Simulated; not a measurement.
**NaI: how the settings move a single-point run**

Aim: see which settings change the result for NaI, by how much, and at what cost. The cell is built on a prototype (NiAs type) and needn't be the phase found in nature.

Method: reference: DFT, HSE06, plane waves, PAW.

1 further run of the same task is left out (it didn't finish).

## Step 1: The structure to begin with

Symmetry: P6_3/mmc, No. 194, hexagonal system. Conventional cell: a = 4.505 Å, b = 4.505 Å, c = 7.676 Å, α = 90.00°, β = 90.00°, γ = 120.00°. Around Na (site symmetry -3m) lie 6 I at 3.23 Å. I (site symmetry -6m2) has 6 Na at 3.23 Å as nearest neighbours.

Structure file:

```cif
data_structure
_symmetry_space_group_name_H-M 'P6_3/mmc'
_symmetry_Int_Tables_number 194
_cell_length_a 4.5046
_cell_length_b 4.5046
_cell_length_c 7.6757
_cell_angle_alpha 90.000
_cell_angle_beta 90.000
_cell_angle_gamma 120.000
_cell_volume 134.89
loop_
_atom_site_label
_atom_site_type_symbol
_atom_site_symmetry_multiplicity
_atom_site_Wyckoff_symbol
_atom_site_fract_x
_atom_site_fract_y
_atom_site_fract_z
_atom_site_occupancy
Na1 Na 2 a 0.00000 0.00000 0.00000 1
I1 I 2 c 0.33333 0.66667 0.25000 1
```

## Step 2: Baseline

Input file input.yaml:

```yaml
crystal:
  lattice:
    - [4.5046454533, 0.0, 0.0]
    - [-2.2523227266, 3.9011373976, 0.0]
    - [0.0, 0.0, 7.6757022699]
  atoms:
    - { symbol: Na, position: [0.0, 0.0, 0.0] }
    - { symbol: Na, position: [0.0, 0.0, 0.5] }
    - { symbol: I, position: [0.3333333333, 0.6666666667, 0.25] }
    - { symbol: I, position: [0.6666666667, 0.3333333333, 0.75] }
kpoints:
  mp_grid: { grid: [6, 6, 2] }
hamiltonian:
  xc: hse06
scf:
  occupations: { method: fixed }
  n_extra_bands: 5
output:
  forces: true
  stress: true
  eigenvalues: true
```

Run with:

```console
$ dft run input.yaml --threads 4 --pin off --max-ram 3686MiB --backend cpu --events-out ev --progress --plain --runs-dir out
```

Log (excerpt; [...] marks lines left out):

```text
Warning: output.stress: scf.convergence.dr2_threshold = 1e-7 eV (the SCF's general default) is looser than the 4e-10 eV advised for a printed stress (1e-10 eV for each atom of the cell: 4). What an SCF threshold leaves in a stress goes as its square root, and in the free energy as the [...]
Warning: output.stress: scf.exx.energy_threshold = 1e-6 eV is looser than the 4e-8 eV advised for a stress under a hybrid functional (1e-8 eV for each atom of the cell: 4). Every SCF of the exchange loop can meet its threshold on dr2 while the loop round them stops early: no threshold on [...]
Warning: RAYON_NUM_THREADS=4 ignored (pool sized by the plan → 4); use --threads N
scf.n_extra_bands = 5 over 26 filled bands (N_el = 52.0): the run solves 31 bands
[...]
Pseudopotentials: kind: paw
Pseudopotential: Na, paw, valence charge 9, recommended cutoff 420 eV (normal), Na.paw
Pseudopotential: I, paw, valence charge 17, recommended cutoff 420 eV (normal), I.paw
Functional definition: HSE06
[...]
davidson cushion auto → on  (no smearing: the cushion is to keep the highest requested band from converging to the state above it; pin scf.eigensolver.cushion to override)
Crystal: 4 atoms, lattice volume = 134.887 Å³
Basis set: ecut = 420 eV, 2635 PW (Γ), exchange–correlation on 64×64×108 points (8 copies of the dense FFT grid, shifted against one another)
Bands: 31, of which v1, the nominal top of the filled ones, is band 26 counted from 1 (25 counted from 0)
Symmetry: 24 space group operations
Space group: P63/mmc (ITA 194), of the structure as read, at distance tolerance 5.1e-5 Å
k-points: 14 of 72
[...]
SCF iter   1: F=—  HF=-18003.717084 eV  |F-HF|=—  |Δ(HF+E_count)|=         —  Δρ=5.00e-4  dr2=3.64e-4  ethr=1.77e-3  ⟨swp⟩=2.1  Hψ=2795  notcnv=0
[...]
SCF 1 stopped early in 2 iterations: F = -18003.717293 eV  dr2 = 1.76e-5
[...]
Frozen-core exchange: fock
[...]
SCF 2 stopped early in 5 iterations: F = -18013.719959 eV  dr2 = 8.62e-7
hybrid outer 1: dexx = +5.430e-3 eV, tail = 1.88e-5 eV
[...]
Frozen-core exchange: fock
[...]
SCF iter   3: F=-18013.719760 eV  HF=-18013.719760 eV  |F-HF|=9.21e-9  |Δ(HF+E_count)|=   1.57e-7  Δρ=3.80e-6  dr2=9.30e-9  ethr=7.84e-11  ⟨swp⟩=4.5  Hψ=1395  notcnv=0
[...]
hybrid outer 2: dexx = +1.800e-7 eV, tail = 3.06e-8 eV, Δε = 3.12e-3 eV (about 1.75e-4 eV left of the loop's levels)
hybrid SCF converged: 2 outer / 8 inner (+2 warm-up), last move |dexx| = 1.80e-7 eV, tail = 3.06e-8 eV
Stability not checked: this state was not tested for a lower state beside it, because the functional holds exact exchange (a hybrid, or Hartree-Fock), whose exchange loop this test does not read (fock_operator; see scf.lower_state_search)
Free energy (F): -18013.719760 eV
Frozen-core exchange: fock
[...]
E sigma→0 (E₀):  -18013.719760 eV
Fermi energy:    2.441887 eV
[...]
--- Forces (eV/Å), atoms counted from 1 ---
  atom   1  Na    -0.00000000     0.00000000    -0.00000000
  atom   2  Na     0.00000000    -0.00000000     0.00000000
  atom   3  I     -0.00000000     0.00000000    -0.00000000
  atom   4  I      0.00000000    -0.00000000     0.00000000
[...]
--- Stress (GPa, compression-positive) ---
        0.219191      -0.000000       0.000000
       -0.000000       0.219191      -0.000000
        0.000000      -0.000000       0.192625
  P = ⅓ Tr σ = 0.2103 GPa (2.103 kbar)
--- Band table (eV; the first three rows and the last of 14) ---
[...]
```

Wall time 15 s (4 threads of Intel Xeon 6975P-C (Granite Rapids), shared host); peak memory 2.1 GiB.

## Step 3: Changed: xc pbe, accuracy low

input.yaml, as its differences from that of step 2:

```diff
@@ -13,3 +13,3 @@
 hamiltonian:
-  xc: hse06
+  xc: pbe
 scf:
@@ -21 +21,2 @@
   eigenvalues: true
+accuracy: low
```

Run with:

```console
$ dft run input.yaml --threads 4 --pin off --max-ram 3686MiB --backend cpu --events-out ev --progress --plain --runs-dir out
```

Log:

```text
Warning: RAYON_NUM_THREADS=4 ignored (pool sized by the plan → 4); use --threads N
scf.n_extra_bands = 5 over 26 filled bands (N_el = 52.0): the run solves 31 bands
Engine: dft, x86_64-unknown-linux-gnu
Pseudopotentials: kind: paw
Pseudopotential: Na, paw, valence charge 9, recommended cutoff 420 eV (normal), Na.paw
Pseudopotential: I, paw, valence charge 17, recommended cutoff 420 eV (normal), I.paw
Functional definition: PBE
  parameter kappa = 0.804
  parameter beta = 0.06672455060314922
  exchange = pbe_x(kappa = kappa, mu = beta*pi^2/3)
  correlation = pbe_c(beta = beta)
Crystal: 4 atoms, lattice volume = 134.887 Å³
Basis set: ecut = 420 eV, 2635 PW (Γ), exchange–correlation on 64×64×108 points (8 copies of the dense FFT grid, shifted against one another)
Bands: 31, of which v1, the nominal top of the filled ones, is band 26 counted from 1 (25 counted from 0)
Symmetry: 24 space group operations
Space group: P63/mmc (ITA 194), of the structure as read, at distance tolerance 5.1e-5 Å
k-points: 14 of 72
Non-local potential: Na, projectors of the file, l = 0: 3, l = 1: 2, l = 2: 1
Non-local potential: I, projectors of the file, l = 0: 2, l = 1: 2, l = 2: 2, l = 3: 2
PAW form: soft (Blöchl's): semilocal exchange-correlation on the pseudo side does not see the compensation charge
PAW one-centre angular grid: Na, 110 points (default); XC on 64 Gauss nodes
PAW one-centre angular grid: I, 590 points (default); XC on 64 Gauss nodes
Initial density: superposition of atomic densities (neutral atoms: chi_scale 0, normalization atom), corrected by the library's trained network
Initial wavefunctions: pseudopotential atomic-orbital guess
Functional: x = pbe(κ = 0.804, μ = 0.2195149727645171), c = pbe(β = 0.06672455060314922)
SCF iter   1: F=—  HF=-18003.718919 eV  |F-HF|=—  |Δ(HF+E_count)|=         —  Δρ=5.43e-4  dr2=5.69e-4  ethr=1.77e-3  ⟨swp⟩=5.3  Hψ=1503  notcnv=0  defer=36
preconditioner: auto → Resta (q_TF=auto, 2.328 Å⁻¹)  ε∞=2.7  [insulator: Δε(μ)=3.568 eV  Ē_g=9.846 eV  n_scr=34 (ndim 8)  ℏωp=12.8 eV  f_vac=0.076  ε∞_Penn≈2.7]
SCF iter   2: F=—  HF=-18003.717979 eV  |F-HF|=—  |Δ(HF+E_count)|=   9.40e-4  Δρ=5.01e-4  dr2=5.72e-4  ethr=1.09e-6  ⟨swp⟩=2.9  Hψ=1119  notcnv=0  defer=42
SCF iter   3: F=—  HF=-18003.717860 eV  |F-HF|=—  |Δ(HF+E_count)|=   1.19e-4  Δρ=3.56e-4  dr2=2.90e-4  ethr=1.09e-6  ⟨swp⟩=1.0  Hψ=420  notcnv=0  defer=39
SCF iter   4: F=—  HF=-18003.717810 eV  |F-HF|=—  |Δ(HF+E_count)|=   4.95e-5  Δρ=1.95e-4  dr2=5.93e-5  ethr=5.57e-7  ⟨swp⟩=2.0  Hψ=524  notcnv=0  defer=32
SCF iter   5: F=—  HF=-18003.717876 eV  |F-HF|=—  |Δ(HF+E_count)|=   6.61e-5  Δρ=1.12e-4  dr2=2.40e-5  ethr=1.14e-7  ⟨swp⟩=2.1  Hψ=783  notcnv=0  defer=42
SCF iter   6: F=—  HF=-18003.717894 eV  |F-HF|=—  |Δ(HF+E_count)|=   1.74e-5  Δρ=1.27e-4  dr2=4.08e-5  ethr=4.61e-8  ⟨swp⟩=2.0  Hψ=504  notcnv=0  defer=42
SCF iter   7: F=—  HF=-18003.717886 eV  |F-HF|=—  |Δ(HF+E_count)|=   8.10e-6  Δρ=8.65e-5  dr2=2.04e-5  ethr=4.61e-8  ⟨swp⟩=1.1  Hψ=422  notcnv=0  defer=42
SCF iter   8: F=—  HF=-18003.717879 eV  |F-HF|=—  |Δ(HF+E_count)|=   6.39e-6  Δρ=2.59e-5  dr2=1.73e-6  ethr=3.92e-8  ⟨swp⟩=2.0  Hψ=530  notcnv=0  defer=42
SCF iter   9: F=—  HF=-18003.717879 eV  |F-HF|=—  |Δ(HF+E_count)|=   4.72e-7  Δρ=1.28e-5  dr2=4.21e-7  ethr=3.33e-9  ⟨swp⟩=2.0  Hψ=501  notcnv=0  defer=42
SCF iter  10: F=-18003.717879 eV  HF=-18003.717879 eV  |F-HF|=3.64e-11  |Δ(HF+E_count)|=   1.31e-7  Δρ=4.48e-7  dr2=2.57e-10  ethr=1.92e-10  ⟨swp⟩=11.6  Hψ=2642  notcnv=0
SCF 1 converged in 10 iterations: F = -18003.717879 eV  dr2 = 2.57e-10
SCF converged after 10 iterations
Free energy (F): -18003.717879 eV
Harris-Foulkes:  -18003.717879 eV  (|F-HF|=3.64e-11)
Internal energy: -18003.717879 eV  (E = F + TS)
E sigma→0 (E₀):  -18003.717879 eV
Fermi energy:    3.138242 eV
--- Per-component energies (eV) ---
  E_band       = -1227.084679
  E_kinetic    = 619.730426
  E_local      = -6701.848227  (includes V_loc(G=0)·N_el)
  E_nonlocal   = 49.958918
  E_hartree    = 3039.659733
  E_xc         = -334.659834
  E_vxc        = -358.154962  (∫ρ·V_xc dr)
  E_paw        = -10160.675112  (= ΣΔE_a)
  E_vpaw       = -916.090810  (= ΣTr[D̂ρ^β])
  E_aug_tail   = -0.000088  (compensation charges beyond the density's cutoff)
  E_ewald      = -4515.883695
  E_smearing   = -0.000000  (= −TS)
  E_closure    = 0.000000  (closes the sum)
  Σ components = -18003.717879   (vs F -18003.717879, Δ=0.00e0)
--- Forces (eV/Å), atoms counted from 1 ---
  atom   1  Na     0.00000000     0.00000000    -0.00000000
  atom   2  Na     0.00000000     0.00000000     0.00000000
  atom   3  I      0.00000000     0.00000000    -0.00000000
  atom   4  I     -0.00000000    -0.00000000     0.00000000
  max |Σ_I F_I| component: 4.63e-18 eV/Å
--- Stress (GPa, compression-positive) ---
        0.535459      -0.000000       0.000000
       -0.000000       0.535459      -0.000000
        0.000000      -0.000000       0.505923
  P = ⅓ Tr σ = 0.5256 GPa (5.256 kbar)
--- Band table (eV; the first three rows and the last of 14) ---
  k-point 0: bands = ["-47.4561", "-47.4557", "-39.9852", "-39.9852", "-39.9851", "-39.9851", "-39.9846", "-39.9845", "-39.9785", "-39.9785", "-39.9785", "-39.9785", "-19.3829", "-19.3702", "-19.3702", "-19.3686", "-19.3686", "-19.3668", "-7.9537", "-7.6720", "0.8514", "2.9012", "2.9012", "2.9510", "3.1382", "3.1382", "6.7060", "8.2777", "10.3904", "11.0413", "11.0413"]
  k-point 1: bands = ["-47.4559", "-47.4559", "-39.9852", "-39.9852", "-39.9852", "-39.9852", "-39.9846", "-39.9846", "-39.9785", "-39.9785", "-39.9785", "-39.9785", "-19.3749", "-19.3749", "-19.3694", "-19.3694", "-19.3694", "-19.3694", "-7.8180", "-7.8180", "1.7083", "1.7083", "3.0171", "3.0171", "3.0171", "3.0171", "7.9924", "7.9924", "10.4899", "10.4899", "10.9687"]
  k-point 2: bands = ["-47.4561", "-47.4557", "-39.9853", "-39.9852", "-39.9851", "-39.9851", "-39.9846", "-39.9845", "-39.9785", "-39.9785", "-39.9785", "-39.9785", "-19.3825", "-19.3715", "-19.3705", "-19.3696", "-19.3688", "-19.3666", "-7.8827", "-7.6367", "1.0243", "2.3377", "2.5357", "2.7608", "2.8958", "3.0594", "7.4795", "8.9540", "9.9673", "10.4469", "10.7696"]
  k-point 13: bands = ["-47.4559", "-47.4559", "-39.9852", "-39.9852", "-39.9852", "-39.9852", "-39.9844", "-39.9844", "-39.9784", "-39.9784", "-39.9784", "-39.9784", "-19.3736", "-19.3736", "-19.3726", "-19.3726", "-19.3723", "-19.3723", "-7.5604", "-7.5604", "1.4616", "1.4616", "1.5830", "1.5830", "2.6384", "2.6384", "8.9073", "8.9073", "9.4818", "9.4818", "11.3512"]
```

Wall time 0.68 s (4 threads of Intel Xeon 6975P-C (Granite Rapids), shared host); peak memory 0.46 GiB.

A change of functional puts the total energy on another scale; the pressure goes from 0.2 to 0.5 GPa and the gap on the mesh goes from 4.60 to 3.57 eV. Cost: 0.68 s against 15 s.

## Step 4: Changed: singularity none

input.yaml, as its differences from that of step 2:

```diff
@@ -17,2 +17,3 @@
   n_extra_bands: 5
+  exx: { singularity: none }
 output:
```

Run with:

```console
$ dft run input.yaml --threads 4 --pin off --max-ram 3686MiB --backend cpu --events-out ev --progress --plain --runs-dir out
```

Log (excerpt; [...] marks lines left out):

```text
Warning: output.stress: scf.convergence.dr2_threshold = 1e-7 eV (the SCF's general default) is looser than the 4e-10 eV advised for a printed stress (1e-10 eV for each atom of the cell: 4). What an SCF threshold leaves in a stress goes as its square root, and in the free energy as the [...]
Warning: output.stress: scf.exx.energy_threshold = 1e-6 eV is looser than the 4e-8 eV advised for a stress under a hybrid functional (1e-8 eV for each atom of the cell: 4). Every SCF of the exchange loop can meet its threshold on dr2 while the loop round them stops early: no threshold on [...]
Warning: RAYON_NUM_THREADS=4 ignored (pool sized by the plan → 4); use --threads N
scf.n_extra_bands = 5 over 26 filled bands (N_el = 52.0): the run solves 31 bands
[...]
Pseudopotentials: kind: paw
Pseudopotential: Na, paw, valence charge 9, recommended cutoff 420 eV (normal), Na.paw
Pseudopotential: I, paw, valence charge 17, recommended cutoff 420 eV (normal), I.paw
Functional definition: HSE06
[...]
davidson cushion auto → on  (no smearing: the cushion is to keep the highest requested band from converging to the state above it; pin scf.eigensolver.cushion to override)
[...]
hybrid outer 1: dexx = +5.235e-3 eV, tail = 1.55e-5 eV
Frozen-core exchange: fock
[...]
SCF iter   4: F=-18013.712843 eV  HF=-18013.712843 eV  |F-HF|=2.91e-11  |Δ(HF+E_count)|=   5.44e-9  Δρ=6.45e-7  dr2=3.61e-10  ethr=1.78e-11  ⟨swp⟩=3.0  Hψ=1138  notcnv=0
[...]
hybrid outer 2: dexx = +1.546e-7 eV, tail = 4.90e-9 eV, Δε = 3.21e-3 eV (about 7.73e-5 eV left of the loop's levels)
hybrid SCF converged: 2 outer / 9 inner (+2 warm-up), last move |dexx| = 1.55e-7 eV, tail = 4.90e-9 eV
Stability not checked: this state was not tested for a lower state beside it, because the functional holds exact exchange (a hybrid, or Hartree-Fock), whose exchange loop this test does not read (fock_operator; see scf.lower_state_search)
Free energy (F): -18013.712843 eV
Frozen-core exchange: fock
[...]
E sigma→0 (E₀):  -18013.712843 eV
Fermi energy:    2.442011 eV
[...]
--- Forces (eV/Å), atoms counted from 1 ---
  atom   1  Na    -0.00000000     0.00000000     0.00000000
  atom   2  Na     0.00000000    -0.00000000     0.00000000
  atom   3  I      0.00000000     0.00000000    -0.00000000
  atom   4  I      0.00000000    -0.00000000     0.00000000
[...]
--- Stress (GPa, compression-positive) ---
        0.219559      -0.000000       0.000000
       -0.000000       0.219559      -0.000000
        0.000000      -0.000000       0.189803
  P = ⅓ Tr σ = 0.2096 GPa (2.096 kbar)
--- Band table (eV; the first three rows and the last of 14) ---
[...]
```

Wall time 15 s (4 threads of Intel Xeon 6975P-C (Granite Rapids), shared host); peak memory 2.2 GiB.

The run with the changed singularity converges; its total energy is not set against the reference here. Cost: 11 SCF cycles against 10.

## Step 5: Comparison

```tsv
run	ending	energy change	pressure (GPa)	gap (eV)	force (eV/Å)	cycles	time
reference	converged	-	0.2	4.60	0.00	10	15 s
1: xc pbe, accuracy low	converged	not comparable	0.5	3.57	0.00	10	0.68 s
2: singularity none	converged	-	0.2	4.60	0.00	11	15 s
```

Residual by cycle in the longest SCF loop of each run; runs are numbered as in the table. The quantity is the density residual dr2, in eV.

```tsv
cycle	reference	run 1	run 2
1	0.0106	5.7e-4	0.0104
2	0.00115	5.7e-4	0.00109
3	2.4e-4	2.9e-4	2.5e-4
4	1.9e-5	5.9e-5	2.0e-5
5	8.6e-7	2.4e-5	8.1e-7
6	-	4.1e-5	-
7	-	2.0e-5	-
8	-	1.7e-6	-
9	-	4.2e-7	-
10	-	2.6e-10	-
```

What this shows: Of the variants the dearest is «singularity none» (15 s), the cheapest «xc pbe, accuracy low» (0.68 s), on a shared host. The gap of the reference lacks spin-orbit coupling, though the cell holds I.
